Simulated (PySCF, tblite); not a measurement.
**C5H5F3O3: geometry, infrared bands and NMR shifts**

Wanted: the infrared bands and NMR shifts of C5H5F3O3 (`C=C(OC(C)=O)OC(F)(F)F`), by calculation.

The runs use tblite 0.8.0 and PySCF 2.14.0, with density-fitted response routines of our own; the level of theory stands in each step. All values are computed, except where a source is named. Atoms are numbered from 0 throughout.

### Step 1. The starting structure

16 atoms, charge 0, multiplicity 1; geometry from: force field or distance geometry start.

Bonds of the start (Å): C0–C1 1.33, C1–O2 1.41, O2–C3 1.37, C3–C4 1.51, C3–O5 1.23, C1–O6 1.39, O6–C7 1.43, C7–F8 1.35, C7–F9 1.35, C7–F10 1.35, C0–H11 1.08, C0–H12 1.10, C4–H13 1.09, C4–H14 1.09, C4–H15 1.10.

### Step 2. Optimising the geometry with GFN2-xTB

What the job is given:

```
{"job": {"kind": "relax", "xc": "GFN2-xTB", "basis": "xTB"}, "charge": 0, "multiplicity": 1}
C     -0.048900    -0.234600    -2.275700
C      0.444700     0.134500    -1.099100
O     -0.363100     0.288000     0.049200
C     -1.132300    -0.776300     0.424300
C     -1.957500    -0.398400     1.631500
O     -1.153200    -1.896900    -0.078700
O      1.793200     0.457000    -1.038800
C      2.241700     0.923200     0.232400
F      3.567700     1.161100     0.161900
F      1.608100     2.066800     0.571500
F      2.024000    -0.008000     1.188900
H      0.576100    -0.321000    -3.146900
H     -1.114600    -0.460200    -2.392100
H     -2.580900    -1.242200     1.917100
H     -1.304500    -0.130100     2.462000
H     -2.607900     0.446200     1.380800
```

Started as:

```bash
$ OMP_NUM_THREADS=1 python probes_run.py task.json out
```

One launch serves the whole session: the jobs run in the order shown.

The log of the run:

```text
step      E/eV     max force
  0   -1078.84787    3.152
  1   -1079.08730    3.214
  2   -1079.15602    1.447
  3   -1079.18653    0.365
  4   -1079.19605    0.295
  5   -1079.21008    0.398
  6   -1079.21727    0.272
  7   -1079.22226    0.179
  8   -1079.22470    0.178
  9   -1079.22656    0.115
 10   -1079.22806    0.080
 11   -1079.22911    0.084
 12   -1079.23003    0.084
 13   -1079.23088    0.085
 14   -1079.23162    0.087
 15   -1079.23221    0.059
 16   -1079.23270    0.054
 17   -1079.23319    0.071
 18   -1079.23372    0.071
 19   -1079.23437    0.077
 20   -1079.23522    0.078
 21   -1079.23635    0.084
 22   -1079.23757    0.079
 23   -1079.23854    0.082
 24   -1079.23924    0.075
 25   -1079.23989    0.082
 26   -1079.24066    0.086
 27   -1079.24157    0.079
 28   -1079.24247    0.077
 29   -1079.24325    0.058
 30   -1079.24394    0.068
 31   -1079.24468    0.080
 32   -1079.24550    0.071
 33   -1079.24637    0.075
 34   -1079.24731    0.085
 35   -1079.24833    0.088
 36   -1079.24934    0.079
 37   -1079.25024    0.076
 38   -1079.25105    0.078
 39   -1079.25185    0.075
 40   -1079.25267    0.082
 41   -1079.25333    0.106
 42   -1079.25367    0.123
 43   -1079.25419    0.052
 44   -1079.25470    0.059
 45   -1079.25542    0.090
 46   -1079.25623    0.070
 47   -1079.25692    0.076
 48   -1079.25732    0.067
 49   -1079.25771    0.039
 50   -1079.25792    0.036
 51   -1079.25811    0.033
 52   -1079.25827    0.035
 53   -1079.25845    0.036
 54   -1079.25864    0.041
 55   -1079.25883    0.054
 56   -1079.25901    0.061
 57   -1079.25918    0.044
 58   -1079.25934    0.035
 59   -1079.25951    0.036
 60   -1079.25971    0.034
 61   -1079.25996    0.047
 62   -1079.26023    0.048
 63   -1079.26052    0.042
 64   -1079.26084    0.047
 65   -1079.26136    0.058
 66   -1079.26191    0.085
 67   -1079.26245    0.055
 68   -1079.26266    0.107
 69   -1079.26285    0.045
 70   -1079.26295    0.031
 71   -1079.26313    0.026
 72   -1079.26325    0.033
 73   -1079.26345    0.038
 74   -1079.26363    0.038
 75   -1079.26383    0.041
 76   -1079.26405    0.038
 77   -1079.26434    0.057
 78   -1079.26466    0.078
 79   -1079.26497    0.070
 80   -1079.26515    0.146
 81   -1079.26539    0.030
 82   -1079.26553    0.025
 83   -1079.26579    0.031
 84   -1079.26595    0.036
 85   -1079.26623    0.044
 86   -1079.26643    0.034
 87   -1079.26658    0.046
 88   -1079.26671    0.032
 89   -1079.26687    0.078
 90   -1079.26708    0.031
 91   -1079.26734    0.028
 92   -1079.26755    0.027
 93   -1079.26767    0.030
 94   -1079.26784    0.032
 95   -1079.26801    0.020
 96   -1079.26819    0.065
 97   -1079.26841    0.033
 98   -1079.26864    0.050
 99   -1079.26890    0.038
100   -1079.26903    0.027
101   -1079.26917    0.021
102   -1079.26924    0.016
103   -1079.26927    0.020
104   -1079.26929    0.028
105   -1079.26930    0.008
```

Along the way: (not every step is listed)

| step | energy from step 0 (eV) | largest force (eV/Å) |
| --- | --- | --- |
| 0 | 0.0000 | 3.1521 |
| 1 | -0.2394 | 3.2140 |
| 2 | -0.3081 | 1.4470 |
| 3 | -0.3387 | 0.3648 |
| 4 | -0.3482 | 0.2951 |
| 5 | -0.3622 | 0.3977 |
| 6 | -0.3694 | 0.2725 |
| 7 | -0.3744 | 0.1790 |
| 8 | -0.3768 | 0.1785 |
| 17 | -0.3853 | 0.0715 |
| 26 | -0.3928 | 0.0858 |
| 35 | -0.4005 | 0.0877 |
| 44 | -0.4068 | 0.0593 |
| 53 | -0.4106 | 0.0355 |
| 62 | -0.4124 | 0.0482 |
| 71 | -0.4153 | 0.0264 |
| 80 | -0.4173 | 0.1462 |
| 89 | -0.4190 | 0.0777 |
| 98 | -0.4208 | 0.0497 |
| 100 | -0.4212 | 0.0273 |
| 101 | -0.4213 | 0.0211 |
| 102 | -0.4214 | 0.0164 |
| 103 | -0.4214 | 0.0203 |
| 104 | -0.4214 | 0.0277 |
| 105 | -0.4214 | 0.0077 |

Distances of close pairs at the start and the end, largest changes first:

| bond | before (Å) | after (Å) | change (Å) |
| --- | --- | --- | --- |
| O6–C7 | 1.426 | 1.326 | -0.101 |
| C1–O2 | 1.412 | 1.363 | -0.049 |
| C3–O5 | 1.228 | 1.194 | -0.034 |
| C0–H12 | 1.096 | 1.072 | -0.023 |
| C7–F8 | 1.349 | 1.328 | -0.021 |
| C3–C4 | 1.510 | 1.497 | -0.013 |
| C1–O6 | 1.388 | 1.401 | +0.013 |
| C7–F10 | 1.353 | 1.341 | -0.011 |

The next job starts from the end point, and lists it.

### Step 3. Harmonic vibrations with GFN2-xTB

What the job is given:

```
{"job": {"kind": "ir", "xc": "GFN2-xTB", "basis": "xTB"}, "charge": 0, "multiplicity": 1}
C      0.102492    -0.452669    -2.292045
C      0.467719    -0.009184    -1.105014
O     -0.204445    -0.011897     0.080557
C     -1.396567    -0.642551     0.287846
C     -1.838387    -0.401793     1.697952
O     -1.978607    -1.269289    -0.545711
O      1.727882     0.585189    -0.959718
C      2.129299     0.993583     0.235768
F      3.355500     1.489271     0.116960
F      1.371995     1.960410     0.772474
F      2.191589     0.021037     1.157098
H      0.781015    -0.356387    -3.116992
H     -0.854275    -0.912402    -2.443315
H     -2.513975    -1.192917     2.008871
H     -0.978636    -0.339445     2.358485
H     -2.370199     0.547988     1.735372
```

The log of the run:

```text
mode    cm-1     km/mol
  1      18.1      3.53
  2      23.1      1.11
  3      40.7      0.69
  4      76.9      4.57
  5      96.2      2.49
  6     138.5      1.02
  7     209.5      2.20
  8     287.2      0.36
  9     335.9      1.56
 10     384.4      0.29
 11     405.9     10.28
 12     442.8     14.97
 13     522.5     15.29
 14     531.6      5.01
 15     551.3      3.46
 16     593.4     53.38
 17     625.4     20.19
 18     667.1     28.51
 19     707.9      0.15
 20     812.9     49.60
 21     854.2     40.42
 22     897.4      9.75
 23     952.9     23.00
 24     980.7      8.90
 25    1003.9     11.45
 26    1015.7     60.12
 27    1037.7    485.78
 28    1106.2    221.39
 29    1136.6    721.20
 30    1182.8    346.74
 31    1213.0    648.83
 32    1332.4      1.10
 33    1366.4     54.12
 34    1430.1     17.45
 35    1433.1     12.65
 36    1722.8    153.40
 37    1807.2    406.27
 38    3019.1      0.56
 39    3055.3      0.45
 40    3069.5      3.39
 41    3147.8     11.38
 42    3197.1      2.52
```

Which atoms move in the most intense modes:

| cm⁻¹ | km/mol | atoms |
| --- | --- | --- |
| 1016 | 60.1 | O2 24 %, H14 23 %, C4 16 %, H13 13 % |
| 1038 | 485.8 | C7 75 %, F9 12 %, F10 11 % |
| 1106 | 221.4 | C7 64 %, F8 19 % |
| 1137 | 721.2 | C3 45 %, O2 16 %, H13 13 % |
| 1183 | 346.7 | C1 44 %, O6 16 %, C7 11 % |
| 1213 | 648.8 | C7 57 %, O6 25 % |
| 1723 | 153.4 | C1 57 %, C0 37 % |
| 1807 | 406.3 | C3 62 %, O5 36 % |

### Step 4. Shielding tensors: PBE0/pcSseg-1

Settings changed since step 3:

```diff
@@ -1,2 +1,2 @@
-{"job": {"kind": "ir", "xc": "GFN2-xTB", "basis": "xTB"}, "charge": 0, "multiplicity": 1}
+{"job": {"kind": "nmr", "xc": "PBE0", "basis": "pcSseg-1"}, "charge": 0, "multiplicity": 1}
 C      0.102492    -0.452669    -2.292045
```

Method: GIAO PBE0/pcSseg-1 NMR shielding, non-relativistic, gas phase.

The log of the run:

```text
coarse grid: 15048 points
cycle   1  E = -717.4827348368  dE =  2.278e+00  |g| = 1.360e+00  |ddm| = 3.605e+00
cycle   2  E = -716.8661620074  dE =  6.166e-01  |g| = 2.308e+00  |ddm| = 2.023e+00
cycle   3  E = -717.7810326749  dE = -9.149e-01  |g| = 4.309e-01  |ddm| = 1.540e+00
cycle   4  E = -717.8146079530  dE = -3.358e-02  |g| = 9.159e-02  |ddm| = 3.137e-01
cycle   5  E = -717.8158553769  dE = -1.247e-03  |g| = 2.666e-02  |ddm| = 5.360e-02
cycle   6  E = -717.8159878053  dE = -1.324e-04  |g| = 8.055e-03  |ddm| = 1.864e-02
cycle   7  E = -717.8159986451  dE = -1.084e-05  |g| = 2.415e-03  |ddm| = 5.640e-03
cycle   8  E = -717.8159996864  dE = -1.041e-06  |g| = 4.427e-04  |ddm| = 1.688e-03
final grid: 151336 points
cycle   9  E = -717.9309281776  dE = -4.125e-05  |g| = 1.481e-02  |ddm| = 2.333e-02
cycle  10  E = -717.9308804669  dE =  4.771e-05  |g| = 2.218e-02  |ddm| = 1.933e-02
cycle  11  E = -717.9309654734  dE = -8.501e-05  |g| = 2.601e-03  |ddm| = 1.245e-02
cycle  12  E = -717.9309666349  dE = -1.161e-06  |g| = 4.065e-04  |ddm| = 1.598e-03
cycle  13  E = -717.9309666535  dE = -1.859e-08  |g| = 2.547e-04  |ddm| = 4.242e-04
cycle  14  E = -717.9309666661  dE = -1.268e-08  |g| = 5.790e-05  |ddm| = 1.918e-04
cycle  15  E = -717.9309666668  dE = -6.833e-10  |g| = 1.299e-05  |ddm| = 4.386e-05
converged SCF energy = -717.9309666668

GIAO shielding tensors (ppm)
atom      isotropic    diamagn.    paramagn.     s11        s22        s33       span
  0 C      101.551     255.895    -154.344     23.683    113.225    167.744    144.061
  1 C       27.779     253.216    -225.437    -74.608     70.835     87.111    161.720
  2 O       86.911     412.921    -326.010    -65.913    137.403    189.241    255.154
  3 C       15.214     250.040    -234.826    -99.041     62.610     82.073    181.114
  4 C      162.911     250.129     -87.219    140.259    155.409    193.063     52.804
  5 O     -131.759     402.324    -534.083   -442.763   -233.899    281.386    724.148
  6 O      159.119     398.266    -239.147    133.450    137.455    206.451     73.001
  7 C       58.319     236.517    -178.198     55.210     57.739     62.010      6.800
  8 F      243.153     465.647    -222.494    181.336    192.919    355.204    173.868
  9 F      233.794     476.190    -242.395    162.270    194.135    344.978    182.708
 10 F      235.948     476.365    -240.417    164.000    195.624    348.219    184.219
 11 H       26.965      29.171      -2.206     24.381     25.411     31.105      6.724
 12 H       25.812      32.082      -6.270     21.246     26.342     29.846      8.600
 13 H       29.647      27.366       2.282     25.666     27.664     35.612      9.946
 14 H       29.377      30.752      -1.375     24.622     30.261     33.248      8.626
 15 H       29.145      28.551       0.594     26.057     27.501     33.877      7.821
```

Wall time 86 s (1 thread of Arm Neoverse N1, shared host); peak memory 0.94 GiB.

Shifts follow as δ = σ(reference) − σ, with reference shieldings (ppm) from runs at the same level and on the same kind of geometry: 1H TMS 31.72, 13C TMS 186.9, 19F CFCl3 170.9, 17O H2O 336.1. The references are single molecules in the gas phase, so shifts against H2O, NH3 or PH3 are not on the usual liquid scales. Atoms listed in one row are averaged.

| atoms | environment | σ (ppm) | δ (ppm) | δ scaled to CDCl3 |
| --- | --- | --- | --- | --- |
| C3 | ester carbonyl carbon | 15.2 | 171.7 | 165.7 |
| C1 | alkene carbon bearing oxygen | 27.8 | 159.1 | 153.4 |
| C7 | CF3 carbon | 58.3 | 128.6 | 123.6 |
| C0 | β carbon of an enol-ether or enamine type C=C | 101.6 | 85.4 | 81.4 |
| C4 | methyl carbon α to a carbonyl | 162.9 | 24.0 | 21.5 |
| H12 | hydrogen on a β carbon of an enol-ether or enamine type C=C | 25.81 | 5.91 | 5.67 |
| H11 | hydrogen on a β carbon of an enol-ether or enamine type C=C | 26.97 | 4.75 | 4.58 |
| H13, H14, H15 | hydrogen on a methyl carbon α to a carbonyl | 29.39 | 2.33 | 2.30 |
| O5 | ester carbonyl oxygen | -131.8 | 467.8 | – |
| O2 | ester alkoxy oxygen | 86.9 | 249.2 | – |
| O6 | ether oxygen | 159.1 | 177.0 | – |
| F8, F9, F10 | fluorine of an OCF3 group | 237.6 | -66.7 | – |

The scaled column applies a straight-line fit of computed shieldings to shifts measured in CDCl3, and one for carbons that bear F (root-mean-square error 0.16 ppm for H, 1.9 ppm for C).

Charges from the same density, by scheme (e):

| atoms | Mulliken | IAO | Hirshfeld | ESP fit |
| --- | --- | --- | --- | --- |
| C0 | -0.16 | -0.40 | -0.14 | -0.76 |
| C1 | 0.36 | 0.36 | 0.14 | 0.58 |
| O2 | -0.49 | -0.32 | -0.09 | -0.39 |
| C3 | 0.40 | 0.54 | 0.24 | 0.83 |
| C4 | -0.24 | -0.48 | -0.12 | -0.61 |
| O5 | -0.38 | -0.42 | -0.22 | -0.53 |
| O6 | -0.47 | -0.32 | -0.12 | -0.36 |
| C7 | 0.96 | 0.95 | 0.31 | 0.72 |
| F8, F9, F10 | -0.26 | -0.28 | -0.10 | -0.20 |

Mayer bond orders: C0–C1 1.92, C1–O2 0.96, O2–C3 0.97, C3–C4 1.01, C3–O5 2.01, C1–O6 0.89, O6–C7 1.08, C7–F8 1.06, C7–F9 1.01, C7–F10 1.01.

The fields below are evaluated on a grid from the run's orbitals.

Frontier orbitals at PBE0/pcSseg-1, with the share of their density that lies nearest to each atom:

| orbital | energy (eV) | lies on |
| --- | --- | --- |
| HOMO | -7.65 | C0 39 %; C1 24 %; O2, O6 about 10 % each |
| LUMO | -0.83 | C3 35 %; O5 22 %; C0, C1 about 10 % each |

ELF in a plane through or near 13 of the atoms.

Ten even steps from '0' (0.00) to '9' (1.00):
```
0000000000000000000000000000
0000000000000000000000000000
0000000000000000000000000000
0000000000000000000000000000
0000000000000000000032100000
0000000168830000000277510000
0000000499970001233566730000
0000244599930100325678840000
0002899715503840166412310000
0003999958837672275750000000
0000798558338584685984000000
0000000025343451244652000000
0000001585472058840000000000
0000002688883163278830000000
0000000257740798599992000000
0000000001101997489970000000
0000000000000884126610000000
0000000000000000000000000000
0000000000000000000000000000
0000000000000000000000000000
```
The map spans 11.9 Å across and 10.7 Å up, centred on the molecule. Atoms in the plane (x, y in Å): C0 (1.0, -2.1), C1 (0.9, -0.8), O2 (-0.2, 0.0), C3 (-1.5, -0.5), C4 (-2.4, 0.7), O5 (-1.8, -1.6), O6 (2.1, 0.0), C7 (2.0, 1.3), F8 (3.2, 1.8), H11 (2.0, -2.5), H12 (0.2, -2.7), H13 (-3.4, 0.4), H14 (-2.0, 1.6).

log10 of the density (e/Å³) in the same plane.

Values, 10 rows by 14 columns:
```
-4.0 -4.0 -4.0 -4.0 -4.0 -4.0 -4.0 -4.0 -4.0 -4.0 -4.0 -4.0 -4.0 -4.0
-4.0 -4.0 -4.0 -4.0 -4.0 -4.0 -4.0 -4.0 -4.0 -4.0 -4.0 -4.0 -4.0 -4.0
-4.0 -4.0 -4.0 -3.3 -2.7 -2.8 -3.5 -2.7 -1.9 -2.0 -1.4 -1.7 -3.3 -4.0
-4.0 -3.8 -2.6 -1.7 -0.6 -0.7 -2.0 -1.3 -0.3 -0.1  0.9  0.2 -1.9 -4.0
-4.0 -3.0 -1.3 -0.1  0.7 -0.3 -0.6 -0.5 -0.5  0.3 -0.5 -1.1 -2.5 -4.0
-4.0 -3.2 -1.6 -0.6 -0.2  0.7  0.4  0.3  0.0  0.8 -0.4 -2.1 -4.0 -4.0
-4.0 -4.0 -3.2 -1.6  0.0  1.2 -0.6 -0.3  0.2 -0.9 -1.7 -3.1 -4.0 -4.0
-4.0 -4.0 -4.0 -2.3 -1.0 -0.5 -1.0  0.1  0.1  0.1 -1.4 -3.2 -4.0 -4.0
-4.0 -4.0 -4.0 -4.0 -3.0 -2.6 -2.0 -1.2 -1.4 -1.5 -2.3 -3.7 -4.0 -4.0
-4.0 -4.0 -4.0 -4.0 -4.0 -4.0 -4.0 -3.5 -3.5 -3.7 -4.0 -4.0 -4.0 -4.0
```
The map spans 11.9 Å across and 10.7 Å up, centred on the molecule. Atoms in the plane (x, y in Å): C0 (1.0, -2.1), C1 (0.9, -0.8), O2 (-0.2, 0.0), C3 (-1.5, -0.5), C4 (-2.4, 0.7), O5 (-1.8, -1.6), O6 (2.1, 0.0), C7 (2.0, 1.3), F8 (3.2, 1.8), H11 (2.0, -2.5), H12 (0.2, -2.7), H13 (-3.4, 0.4), H14 (-2.0, 1.6).

On the surface of density 0.002 e/bohr³ the electrostatic potential runs from -1.15 V near O5 to 1.27 V near H15.

### Step 5. Results

```
                                 quantity                                value
strongest single infrared mode (GFN2-xTB)                1137 cm⁻¹, 721 km/mol
             zero-point energy (GFN2-xTB)                        62.1 kcal/mol
   13C shifts against TMS (PBE0/pcSseg-1)  171.7, 159.1, 128.6, 85.4, 24.0 ppm
    1H shifts against TMS (PBE0/pcSseg-1)                 5.91, 4.75, 2.33 ppm
   17O shifts against H2O (PBE0/pcSseg-1)              467.8, 249.2, 177.0 ppm
 19F shifts against CFCl3 (PBE0/pcSseg-1)                            -66.7 ppm
    surface potential, least and greatest                   -1.15 V and 1.27 V
```

Over 105 steps the energy fell by 0.421 eV; of the bonded pairs, O6–C7 changed most, 1.426 to 1.326 Å. No mode is imaginary among the 42: a minimum at this level. The strongest single mode, at 1137 cm⁻¹, has its largest shares on C3, O2 and H13 (the list is cut at 3 atoms). GFN2-xTB is a fitted tight-binding method: band positions and strengths are rough. Its intensities can rank the bands wrongly. At PBE0/pcSseg-1: The largest span, 724 ppm, is at O5, where the paramagnetic term is -534 ppm. At PBE0/pcSseg-1, counted by nearest atom on the grid, the HOMO lies on C0 39 %; C1 24 %, the LUMO on C3 35 %; O5 22 %.
